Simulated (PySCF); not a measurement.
# C2H5Cl3Si: core binding energies at several levels of theory, part 2 of 3

PySCF 2.14.0. Atoms count from 0. The steps go on from the part before.

**6. Core-electron binding energies: PBE, X2C**

Job settings and geometry (Å):

```
{"job": {"kind": "xps", "xc": "PBE"}, "charge": 0, "multiplicity": 1}
Si     1.856616    -0.860409    -0.097020
C      0.074781    -0.181259    -0.110117
C     -1.029602    -1.178203     0.154932
Cl    -0.894132    -2.561008    -0.968720
Cl    -2.627423    -0.412311    -0.077916
Cl    -0.938968    -1.784810     1.828297
H      2.753790     0.317136     0.104996
H      2.178398    -1.492199    -1.407950
H      2.061768    -1.838613     1.006737
H     -0.105941     0.262599    -1.102632
H     -0.018757     0.629928     0.629027
```

With the program's defaults for keys left out, this is: delta-SCF UKS PBE, pcX-2 on the ionised atom, pcseg-1 elsewhere, spin-free X2C.

The program printed:

```text
ground state, core basis on atom 0 (Si), 167 functions
  cycle   1  E = -1752.77261962  |g| = 5.37e-01
  cycle   2  E = -1752.54035296  |g| = 1.15e+00
  cycle   3  E = -1752.83777925  |g| = 1.67e-01
  cycle   4  E = -1752.84433325  |g| = 5.53e-02
  cycle   5  E = -1752.84510118  |g| = 1.40e-02
  cycle   6  E = -1752.84515778  |g| = 2.42e-03
  cycle   7  E = -1752.84515980  |g| = 3.01e-04
  E(ground) = -1752.84535890 Eh
hole in Si 1s of atom 0
  cycle   1  E = -1684.01043511  |g| = 4.42e+00
  cycle   2  E = -1680.88807374  |g| = 3.17e+00
  cycle   3  E = -1673.27158842  |g| = 3.08e+00
  cycle   4  E = -1684.49312618  |g| = 1.01e+00
  cycle   5  E = -1684.45040053  |g| = 1.15e+00
  cycle   6  E = -1685.08332528  |g| = 1.65e-01
  cycle   7  E = -1685.08943434  |g| = 1.24e-01
  cycle   8  E = -1685.09737215  |g| = 2.70e-02
  cycle   9  E = -1685.09780591  |g| = 4.44e-03
  cycle  10  E = -1685.09781530  |g| = 1.22e-03
  cycle  11  E = -1685.09781722  |g| = 5.02e-04
  cycle  12  E = -1685.09781599  |g| = 9.36e-05
  E(ion) = -1685.09801191 Eh   <S^2> = 0.7515   hole on atom = 1.000   binding energy = 1843.499 eV
hole in Si 2p of atom 0
  cycle   1  E = -1748.59608669  |g| = 1.23e+00
  cycle   2  E = -1747.55893457  |g| = 1.63e+00
  cycle   3  E = -1748.75332898  |g| = 4.93e-01
  cycle   4  E = -1748.91249049  |g| = 1.55e-01
  cycle   5  E = -1748.92041077  |g| = 1.03e-01
  cycle   6  E = -1748.92640575  |g| = 3.40e-02
  cycle   7  E = -1748.92693218  |g| = 1.17e-02
  cycle   8  E = -1748.92700667  |g| = 2.33e-03
  cycle   9  E = -1748.92700956  |g| = 4.94e-04
  E(ion) = -1748.92723765 Eh   <S^2> = 0.7519   hole on atom = 1.002   binding energy = 106.618 eV
  2p3/2 = 106.397 eV   2p1/2 = 107.020 eV
ground state, core basis on atom 1 (C), 156 functions
  cycle   1  E = -1752.77912411  |g| = 7.42e-02
  cycle   2  E = -1752.77892164  |g| = 3.54e-02
  cycle   3  E = -1752.77869688  |g| = 4.70e-02
  cycle   4  E = -1752.77925213  |g| = 1.06e-02
  cycle   5  E = -1752.77927959  |g| = 1.72e-03
  cycle   6  E = -1752.77928028  |g| = 1.86e-04
  E(ground) = -1752.77941273 Eh
hole in C 1s of atom 1
  cycle   1  E = -1741.53561463  |g| = 1.53e+00
  cycle   2  E = -1739.99234842  |g| = 2.34e+00
  cycle   3  E = -1741.96228730  |g| = 5.37e-01
  cycle   4  E = -1741.95908559  |g| = 5.70e-01
  cycle   5  E = -1742.10677698  |g| = 7.39e-02
  cycle   6  E = -1742.10922252  |g| = 1.85e-02
  cycle   7  E = -1742.10941042  |g| = 3.90e-03
  cycle   8  E = -1742.10942048  |g| = 9.14e-04
  cycle   9  E = -1742.10941893  |g| = 4.52e-04
  E(ion) = -1742.10964127 Eh   <S^2> = 0.7611   hole on atom = 1.000   binding energy = 290.339 eV
ground state, core basis on atom 2 (C), 156 functions
  cycle   1  E = -1752.78303087  |g| = 8.05e-02
  cycle   2  E = -1752.78151955  |g| = 8.79e-02
  cycle   3  E = -1752.78265376  |g| = 5.53e-02
  cycle   4  E = -1752.78335645  |g| = 1.07e-02
  cycle   5  E = -1752.78338505  |g| = 9.31e-04
  cycle   6  E = -1752.78338515  |g| = 1.72e-04
  E(ground) = -1752.78401834 Eh
hole in C 1s of atom 2
  cycle   1  E = -1741.38179584  |g| = 1.54e+00
  cycle   2  E = -1734.14864186  |g| = 3.60e+00
  cycle   3  E = -1741.72100923  |g| = 5.59e-01
  cycle   4  E = -1741.88237804  |g| = 3.75e-01
  cycle   5  E = -1741.95661697  |g| = 1.63e-01
  cycle   6  E = -1741.96895608  |g| = 5.40e-02
  cycle   7  E = -1741.97069382  |g| = 1.32e-02
  cycle   8  E = -1741.97077963  |g| = 3.24e-03
  cycle   9  E = -1741.97078870  |g| = 6.58e-04
  cycle  10  E = -1741.97078655  |g| = 4.14e-04
  E(ion) = -1741.97139473 Eh   <S^2> = 0.7702   hole on atom = 1.000   binding energy = 294.226 eV
ground state, core basis on atom 3 (Cl), 167 functions
  cycle   1  E = -1752.96686353  |g| = 4.14e-01
  cycle   2  E = -1752.96667748  |g| = 6.66e-02
  cycle   3  E = -1752.96518132  |g| = 9.66e-02
  cycle   4  E = -1752.96708339  |g| = 2.87e-02
  cycle   5  E = -1752.96727089  |g| = 5.22e-03
  cycle   6  E = -1752.96727675  |g| = 1.16e-03
  cycle   7  E = -1752.96727694  |g| = 9.76e-05
  E(ground) = -1752.96748968 Eh
hole in Cl 1s of atom 3
  cycle   1  E = -1647.90082803  |g| = 5.56e+00
  cycle   2  E = -1646.93344093  |g| = 2.73e+00
  cycle   3  E = -1640.82739352  |g| = 3.07e+00
  cycle   4  E = -1649.09813143  |g| = 3.52e-01
  cycle   5  E = -1649.00239745  |g| = 5.82e-01
  cycle   6  E = -1649.16477453  |g| = 7.47e-02
  cycle   7  E = -1649.16748325  |g| = 2.55e-02
  cycle   8  E = -1649.16784715  |g| = 6.40e-03
  cycle   9  E = -1649.16786810  |g| = 2.31e-03
  cycle  10  E = -1649.16787101  |g| = 7.39e-04
  cycle  11  E = -1649.16787155  |g| = 1.60e-04
  E(ion) = -1649.16804608 Eh   <S^2> = 0.7511   hole on atom = 1.000   binding energy = 2824.527 eV
hole in Cl 2p of atom 3
  cycle   1  E = -1744.91710644  |g| = 1.67e+00
  cycle   2  E = -1743.56174053  |g| = 1.89e+00
  cycle   3  E = -1744.88098302  |g| = 9.21e-01
  cycle   4  E = -1745.34037860  |g| = 3.13e-01
  cycle   5  E = -1745.38112017  |g| = 1.47e-01
  cycle   6  E = -1745.39156339  |g| = 4.20e-02
  cycle   7  E = -1745.39256178  |g| = 1.16e-02
  cycle   8  E = -1745.39262867  |g| = 2.80e-03
  cycle   9  E = -1745.39263367  |g| = 8.36e-04
  cycle  10  E = -1745.39263279  |g| = 2.86e-04
  E(ion) = -1745.39279568 Eh   <S^2> = 0.7523   hole on atom = 1.001   binding energy = 206.118 eV
  2p3/2 = 205.353 eV   2p1/2 = 207.027 eV
```

Run time: 23 s. Hardware: 1 thread of Arm Neoverse V2, shared host; peak memory 0.59 GiB.

Binding energies by hole, beside the orbital energy of the ground state; the difference holds orbital relaxation and, for a density functional, its self-interaction error:

```csv
hole,stands for,environment,ΔSCF (eV; 2p as the shell's mean),−ε (eV),⟨S²⟩
Si1s on Si0,Si0,"silicon bonded to C, 3 H",1843.50,1783.8,0.751
Si2p on Si0,Si0,"silicon bonded to C, 3 H",106.60,94.4,0.752
C1s on C1,C1,sp3 CH2 bonded to Si,290.34,270.1,0.761
C1s on C2,C2,fully substituted sp3 carbon bonded to 3 Cl,294.23,274.4,0.770
Cl1s on Cl3,"Cl3, Cl4, Cl5",chlorine bonded to C,2824.53,2749.1,0.751
Cl2p on Cl3,"Cl3, Cl4, Cl5",chlorine bonded to C,205.91,190.8,0.752
```

Each hole run stands for the others of its class of like atoms.

With the spin-orbit splitting: Si0 2p3/2 106.40, 2p1/2 107.02 eV; Cl3 2p3/2 205.35, 2p1/2 207.03 eV. The table gives each 2p level as the mean over the whole 2p shell (two parts 2p3/2, one part 2p1/2), which differs a little from the single hole in the log.

**7. Core-electron binding energies: HF, X2C**

Same as in step 6 but for these lines:

```diff
@@ -1,2 +1,2 @@
-{"job": {"kind": "xps", "xc": "PBE"}, "charge": 0, "multiplicity": 1}
+{"job": {"kind": "xps", "xc": "HF"}, "charge": 0, "multiplicity": 1}
 Si     1.856616    -0.860409    -0.097020
```

With the program's defaults for keys left out, this is: delta-SCF UKS HF, pcX-2 on the ionised atom, pcseg-1 elsewhere, spin-free X2C.

The program printed:

```text
ground state, core basis on atom 0 (Si), 167 functions
  cycle   1  E = -1750.13587561  |g| = 8.13e-01
  cycle   2  E = -1750.21858049  |g| = 7.35e-01
  cycle   3  E = -1750.34427422  |g| = 6.46e-02
  cycle   4  E = -1750.34706221  |g| = 1.43e-02
  cycle   5  E = -1750.34718559  |g| = 4.44e-03
  cycle   6  E = -1750.34719815  |g| = 1.43e-03
  cycle   7  E = -1750.34719943  |g| = 4.46e-04
  E(ground) = -1750.34719943 Eh
hole in Si 1s of atom 0
  cycle   1  E = -1681.39224593  |g| = 4.32e+00
  cycle   2  E = -1682.34622302  |g| = 1.00e+00
  cycle   3  E = -1682.44099317  |g| = 7.78e-02
  cycle   4  E = -1682.44263902  |g| = 1.54e-02
  cycle   5  E = -1682.44278275  |g| = 5.35e-03
  cycle   6  E = -1682.44282107  |g| = 2.88e-03
  cycle   7  E = -1682.44283465  |g| = 1.79e-03
  cycle   8  E = -1682.44284203  |g| = 8.84e-04
  cycle   9  E = -1682.44284435  |g| = 3.46e-04
  E(ion) = -1682.44284435 Eh   <S^2> = 0.7550   hole on atom = 1.000   binding energy = 1847.772 eV
hole in Si 2p of atom 0
  cycle   1  E = -1746.10358568  |g| = 1.20e+00
  cycle   2  E = -1746.39507132  |g| = 3.91e-01
  cycle   3  E = -1746.42192142  |g| = 3.03e-02
  cycle   4  E = -1746.42250488  |g| = 1.34e-02
  cycle   5  E = -1746.42266752  |g| = 7.12e-03
  cycle   6  E = -1746.42274494  |g| = 4.23e-03
  cycle   7  E = -1746.42278127  |g| = 1.95e-03
  cycle   8  E = -1746.42279169  |g| = 7.09e-04
  cycle   9  E = -1746.42279299  |g| = 2.36e-04
  E(ion) = -1746.42279299 Eh   <S^2> = 0.7618   hole on atom = 1.002   binding energy = 106.789 eV
  2p3/2 = 106.587 eV   2p1/2 = 107.181 eV
ground state, core basis on atom 1 (C), 156 functions
  cycle   1  E = -1750.28276057  |g| = 2.88e-02
  cycle   2  E = -1750.28287693  |g| = 6.15e-03
  cycle   3  E = -1750.28288468  |g| = 3.87e-03
  cycle   4  E = -1750.28288866  |g| = 5.79e-04
  cycle   5  E = -1750.28288880  |g| = 1.97e-04
  E(ground) = -1750.28288880 Eh
hole in C 1s of atom 1
  cycle   1  E = -1739.01626059  |g| = 1.50e+00
  cycle   2  E = -1739.34564887  |g| = 8.23e-01
  cycle   3  E = -1739.57802844  |g| = 1.24e-01
  cycle   4  E = -1739.58451997  |g| = 3.83e-02
  cycle   5  E = -1739.58538102  |g| = 1.70e-02
  cycle   6  E = -1739.58580716  |g| = 9.32e-03
  cycle   7  E = -1739.58601609  |g| = 3.33e-03
  cycle   8  E = -1739.58604190  |g| = 9.58e-04
  cycle   9  E = -1739.58604377  |g| = 3.68e-04
  E(ion) = -1739.58604377 Eh   <S^2> = 0.7852   hole on atom = 1.000   binding energy = 291.076 eV
ground state, core basis on atom 2 (C), 156 functions
  cycle   1  E = -1750.29274693  |g| = 3.98e-02
  cycle   2  E = -1750.29298163  |g| = 1.56e-02
  cycle   3  E = -1750.29302871  |g| = 7.05e-03
  cycle   4  E = -1750.29304118  |g| = 7.79e-04
  cycle   5  E = -1750.29304139  |g| = 2.59e-04
  E(ground) = -1750.29304139 Eh
hole in C 1s of atom 2
  cycle   1  E = -1738.84067743  |g| = 1.51e+00
  cycle   2  E = -1738.85396847  |g| = 1.28e+00
  cycle   3  E = -1739.41754849  |g| = 2.01e-01
  cycle   4  E = -1739.43725192  |g| = 4.47e-02
  cycle   5  E = -1739.43924839  |g| = 2.40e-02
  cycle   6  E = -1739.44068329  |g| = 1.84e-02
  cycle   7  E = -1739.44230495  |g| = 1.14e-02
  cycle   8  E = -1739.44313278  |g| = 3.55e-03
  cycle   9  E = -1739.44318186  |g| = 1.34e-03
  cycle  10  E = -1739.44318663  |g| = 5.95e-04
  cycle  11  E = -1739.44318765  |g| = 2.43e-04
  E(ion) = -1739.44318765 Eh   <S^2> = 0.9295   hole on atom = 1.000   binding energy = 295.240 eV
ground state, core basis on atom 3 (Cl), 167 functions
  cycle   1  E = -1750.46591171  |g| = 1.17e-01
  cycle   2  E = -1750.46616689  |g| = 1.51e-02
  cycle   3  E = -1750.46618884  |g| = 8.17e-03
  cycle   4  E = -1750.46620390  |g| = 1.87e-03
  cycle   5  E = -1750.46620499  |g| = 5.05e-04
  cycle   6  E = -1750.46620518  |g| = 1.47e-04
  E(ground) = -1750.46620518 Eh
hole in Cl 1s of atom 3
  cycle   1  E = -1645.22860729  |g| = 5.42e+00
  cycle   2  E = -1646.32101716  |g| = 1.16e+00
  cycle   3  E = -1646.45213918  |g| = 1.24e-01
  cycle   4  E = -1646.45615556  |g| = 2.49e-02
  cycle   5  E = -1646.45646212  |g| = 8.47e-03
  cycle   6  E = -1646.45651426  |g| = 3.67e-03
  cycle   7  E = -1646.45652904  |g| = 1.22e-03
  cycle   8  E = -1646.45653155  |g| = 5.21e-04
  cycle   9  E = -1646.45653210  |g| = 2.72e-04
  E(ion) = -1646.45653210 Eh   <S^2> = 0.7531   hole on atom = 1.000   binding energy = 2830.247 eV
hole in Cl 2p of atom 3
  cycle   1  E = -1742.41029854  |g| = 1.63e+00
  cycle   2  E = -1742.81062285  |g| = 5.77e-01
  cycle   3  E = -1742.86926137  |g| = 4.24e-02
  cycle   4  E = -1742.87037101  |g| = 2.24e-02
  cycle   5  E = -1742.87070892  |g| = 1.00e-02
  cycle   6  E = -1742.87084183  |g| = 5.06e-03
  cycle   7  E = -1742.87088728  |g| = 2.12e-03
  cycle   8  E = -1742.87089847  |g| = 9.05e-04
  cycle   9  E = -1742.87090063  |g| = 3.20e-04
  E(ion) = -1742.87090063 Eh   <S^2> = 0.7658   hole on atom = 1.001   binding energy = 206.679 eV
  2p3/2 = 206.114 eV   2p1/2 = 207.719 eV
```

Wall time 38 s (1 thread of Arm Neoverse V2, shared host); peak memory 0.69 GiB.

The holes in one table. −ε is the ground-state orbital energy:

```csv
hole,stands for,environment,ΔSCF (eV; 2p as the shell's mean),−ε (eV),⟨S²⟩
Si1s on Si0,Si0,"silicon bonded to C, 3 H",1847.77,1876.4,0.755
Si2p on Si0,Si0,"silicon bonded to C, 3 H",106.79,115.5,0.762
C1s on C1,C1,sp3 CH2 bonded to Si,291.08,306.6,0.785
C1s on C2,C2,fully substituted sp3 carbon bonded to 3 Cl,295.24 (doubtful),311.6,0.930
Cl1s on Cl3,"Cl3, Cl4, Cl5",chlorine bonded to C,2830.25,2863.7,0.753
Cl2p on Cl3,"Cl3, Cl4, Cl5",chlorine bonded to C,206.65,219.2,0.766
```

Each hole run stands for the others of its class of like atoms.

Doubtful: the ion did not converge, its hole moved, or its ⟨S²⟩ is well above 0.75.

With the spin-orbit splitting: Si0 2p3/2 106.59, 2p1/2 107.18 eV; Cl3 2p3/2 206.11, 2p1/2 207.72 eV. The table gives each 2p level as the mean over the whole 2p shell (two parts 2p3/2, one part 2p1/2), which differs a little from the single hole in the log.

**8. Core holes by ΔSCF: SCAN, X2C**

Same as in step 7 but for these lines:

```diff
@@ -1,2 +1,2 @@
-{"job": {"kind": "xps", "xc": "HF"}, "charge": 0, "multiplicity": 1}
+{"job": {"kind": "xps", "basis": "pcX-1"}, "charge": 0, "multiplicity": 1}
 Si     1.856616    -0.860409    -0.097020
```

With the program's defaults for keys left out, this is: delta-SCF UKS SCAN, pcX-1 on the ionised atom, pcseg-1 elsewhere, spin-free X2C.

The program printed:

```text
ground state, core basis on atom 0 (Si), 147 functions
  cycle   1  E = -1753.69966160  |g| = 5.14e-01
  cycle   2  E = -1753.55327035  |g| = 9.50e-01
  cycle   3  E = -1753.76137894  |g| = 1.46e-01
  cycle   4  E = -1753.76668510  |g| = 4.13e-02
  cycle   5  E = -1753.76713615  |g| = 1.13e-02
  cycle   6  E = -1753.76717091  |g| = 2.18e-03
  cycle   7  E = -1753.76717231  |g| = 4.32e-04
  E(ground) = -1753.76967263 Eh
hole in Si 1s of atom 0
  cycle   1  E = -1684.82913667  |g| = 4.35e+00
  cycle   2  E = -1684.96680522  |g| = 2.08e+00
  cycle   3  E = -1685.58331557  |g| = 6.87e-01
  cycle   4  E = -1685.84927370  |g| = 2.40e-01
  cycle   5  E = -1685.87969537  |g| = 1.05e-01
  cycle   6  E = -1685.88495988  |g| = 4.45e-02
  cycle   7  E = -1685.88573947  |g| = 1.98e-02
  cycle   8  E = -1685.88596929  |g| = 3.01e-03
  cycle   9  E = -1685.88597310  |g| = 8.47e-04
  cycle  10  E = -1685.88597581  |g| = 1.70e-04
  E(ion) = -1685.89608260 Eh   <S^2> = 0.7523   hole on atom = 1.000   binding energy = 1846.934 eV
hole in Si 2p of atom 0
  cycle   1  E = -1749.48455556  |g| = 1.23e+00
  cycle   2  E = -1749.38573867  |g| = 1.05e+00
  cycle   3  E = -1749.77260879  |g| = 2.20e-01
  cycle   4  E = -1749.80166690  |g| = 8.65e-02
  cycle   5  E = -1749.80477496  |g| = 5.00e-02
  cycle   6  E = -1749.80604876  |g| = 1.50e-02
  cycle   7  E = -1749.80616411  |g| = 3.70e-03
  cycle   8  E = -1749.80617332  |g| = 9.87e-04
  cycle   9  E = -1749.80617219  |g| = 2.68e-04
  E(ion) = -1749.81927291 Eh   <S^2> = 0.7522   hole on atom = 1.002   binding energy = 107.496 eV
  2p3/2 = 107.277 eV   2p1/2 = 107.897 eV
ground state, core basis on atom 1 (C), 135 functions
  cycle   1  E = -1753.66891972  |g| = 4.67e-02
  cycle   2  E = -1753.66876944  |g| = 5.15e-02
  cycle   3  E = -1753.66947944  |g| = 9.71e-03
  cycle   4  E = -1753.66949505  |g| = 4.83e-03
  cycle   5  E = -1753.66950034  |g| = 1.90e-03
  cycle   6  E = -1753.66950383  |g| = 1.87e-04
  E(ground) = -1753.71399269 Eh
hole in C 1s of atom 1
  cycle   1  E = -1742.39131232  |g| = 1.51e+00
  cycle   2  E = -1741.37485469  |g| = 2.01e+00
  cycle   3  E = -1742.85526888  |g| = 4.78e-01
  cycle   4  E = -1742.88768651  |g| = 4.10e-01
  cycle   5  E = -1742.96654884  |g| = 5.98e-02
  cycle   6  E = -1742.96805934  |g| = 1.32e-02
  cycle   7  E = -1742.96816564  |g| = 3.65e-03
  cycle   8  E = -1742.96818057  |g| = 1.50e-03
  cycle   9  E = -1742.96818415  |g| = 9.60e-04
  cycle  10  E = -1742.96818248  |g| = 3.68e-04
  E(ion) = -1743.00983968 Eh   <S^2> = 0.7693   hole on atom = 1.000   binding energy = 291.275 eV
ground state, core basis on atom 2 (C), 135 functions
  cycle   1  E = -1753.66867529  |g| = 4.57e-02
  cycle   2  E = -1753.66816739  |g| = 6.17e-02
  cycle   3  E = -1753.66910268  |g| = 8.87e-03
  cycle   4  E = -1753.66910671  |g| = 6.70e-03
  cycle   5  E = -1753.66912048  |g| = 9.99e-04
  cycle   6  E = -1753.66912007  |g| = 1.26e-04
  E(ground) = -1753.71294390 Eh
hole in C 1s of atom 2
  cycle   1  E = -1742.22770034  |g| = 1.52e+00
  cycle   2  E = -1735.73271207  |g| = 3.30e+00
  cycle   3  E = -1742.58090766  |g| = 5.66e-01
  cycle   4  E = -1742.77943987  |g| = 2.83e-01
  cycle   5  E = -1742.81385097  |g| = 1.53e-01
  cycle   6  E = -1742.82431969  |g| = 3.52e-02
  cycle   7  E = -1742.82510589  |g| = 8.69e-03
  cycle   8  E = -1742.82517910  |g| = 4.37e-03
  cycle   9  E = -1742.82520363  |g| = 2.11e-03
  cycle  10  E = -1742.82521530  |g| = 1.01e-03
  cycle  11  E = -1742.82521697  |g| = 5.88e-04
  cycle  12  E = -1742.82521695  |g| = 1.53e-04
  E(ion) = -1742.86007717 Eh   <S^2> = 0.7964   hole on atom = 1.000   binding energy = 295.322 eV
ground state, core basis on atom 3 (Cl), 147 functions
  cycle   1  E = -1753.84811586  |g| = 3.15e-01
  cycle   2  E = -1753.84796854  |g| = 4.95e-02
  cycle   3  E = -1753.84689684  |g| = 7.74e-02
  cycle   4  E = -1753.84836716  |g| = 1.19e-02
  cycle   5  E = -1753.84839397  |g| = 3.48e-03
  cycle   6  E = -1753.84839601  |g| = 2.37e-04
  E(ground) = -1753.88008362 Eh
hole in Cl 1s of atom 3
  cycle   1  E = -1648.62269707  |g| = 5.47e+00
  cycle   2  E = -1648.77446645  |g| = 2.27e+00
  cycle   3  E = -1649.12237125  |g| = 1.17e+00
  cycle   4  E = -1649.73383555  |g| = 5.35e-01
  cycle   5  E = -1649.85479612  |g| = 1.99e-01
  cycle   6  E = -1649.87290491  |g| = 4.75e-02
  cycle   7  E = -1649.87405596  |g| = 1.76e-02
  cycle   8  E = -1649.87422759  |g| = 4.77e-03
  cycle   9  E = -1649.87423792  |g| = 1.56e-03
  cycle  10  E = -1649.87424131  |g| = 4.25e-04
  E(ion) = -1649.91220886 Eh   <S^2> = 0.7529   hole on atom = 1.000   binding energy = 2829.110 eV
hole in Cl 2p of atom 3
  cycle   1  E = -1745.75596408  |g| = 1.70e+00
  cycle   2  E = -1745.46887140  |g| = 1.42e+00
  cycle   3  E = -1745.98820891  |g| = 6.42e-01
  cycle   4  E = -1746.20130212  |g| = 2.21e-01
  cycle   5  E = -1746.22235020  |g| = 7.70e-02
  cycle   6  E = -1746.22546967  |g| = 1.87e-02
  cycle   7  E = -1746.22566391  |g| = 5.33e-03
  cycle   8  E = -1746.22567804  |g| = 1.92e-03
  cycle   9  E = -1746.22567904  |g| = 3.59e-04
  E(ion) = -1746.26442421 Eh   <S^2> = 0.7522   hole on atom = 1.001   binding energy = 207.233 eV
  2p3/2 = 206.614 eV   2p1/2 = 208.257 eV
```

It took 29 s on 1 thread of Arm Neoverse V2, shared host; peak memory 0.47 GiB.

Binding energies by hole, beside the orbital energy of the ground state; the difference holds orbital relaxation and, for a density functional, its self-interaction error:

```csv
hole,stands for,environment,ΔSCF (eV; 2p as the shell's mean),−ε (eV),⟨S²⟩
Si1s on Si0,Si0,"silicon bonded to C, 3 H",1846.93,1793.7,0.752
Si2p on Si0,Si0,"silicon bonded to C, 3 H",107.48,96.6,0.752
C1s on C1,C1,sp3 CH2 bonded to Si,291.27,274.5,0.769
C1s on C2,C2,fully substituted sp3 carbon bonded to 3 Cl,295.32,279.0,0.796
Cl1s on Cl3,"Cl3, Cl4, Cl5",chlorine bonded to C,2829.11,2764.4,0.753
Cl2p on Cl3,"Cl3, Cl4, Cl5",chlorine bonded to C,207.16,194.1,0.752
```

Each hole run stands for the others of its class of like atoms.

With the spin-orbit splitting: Si0 2p3/2 107.28, 2p1/2 107.90 eV; Cl3 2p3/2 206.61, 2p1/2 208.26 eV. The table gives each 2p level as the mean over the whole 2p shell (two parts 2p3/2, one part 2p1/2), which differs a little from the single hole in the log.

(Continued in part 3 of 3.)
